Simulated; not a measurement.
# LiPd2N3: one candidate of a structure search, part 4 of 4

Aim: relax a trial structure of LiPd2N3 and see where it ends.

DFT PBE, scalar-relativistic, plane waves, PAW. The steps go on from the part before.

## 8. Outcome

The summary covers parts 1 to 4.

| quantity | value |
| --- | --- |
| symmetry at the end (tolerance 0.05 Å) | space group P4/mmm (No. 123) |
| conventional cell | a = 4.435 Å, b = 4.435 Å, c = 3.754 Å, α = 90.00°, β = 90.00°, γ = 90.00° |
| volume | 12.31 Å³/atom |
| energy over the elements (uncorrected; H, N, O, F and Cl as molecules) | +0.97 eV/atom |
| gap on the mesh | none (metal) |

**Reading.** The symmetry goes from space group P4mm (No. 99) to space group P4/mmm (No. 123), at nearly the size of the first guess. The formation energy is positive, so the separate elements lie lower. No finished test with a distortion of lower symmetry is shown, so the end may be a saddle point. Other magnetic orders were not searched.

Run times: 6 of the runs behind this (inputs of 6 atoms) took 3 s to 2.1 min of wall time each (median 20 s), on one thread of Intel Xeon Platinum 8223CL (Skylake/Cascade Lake). The hosts were shared, so the times are rough. The program was a development build.
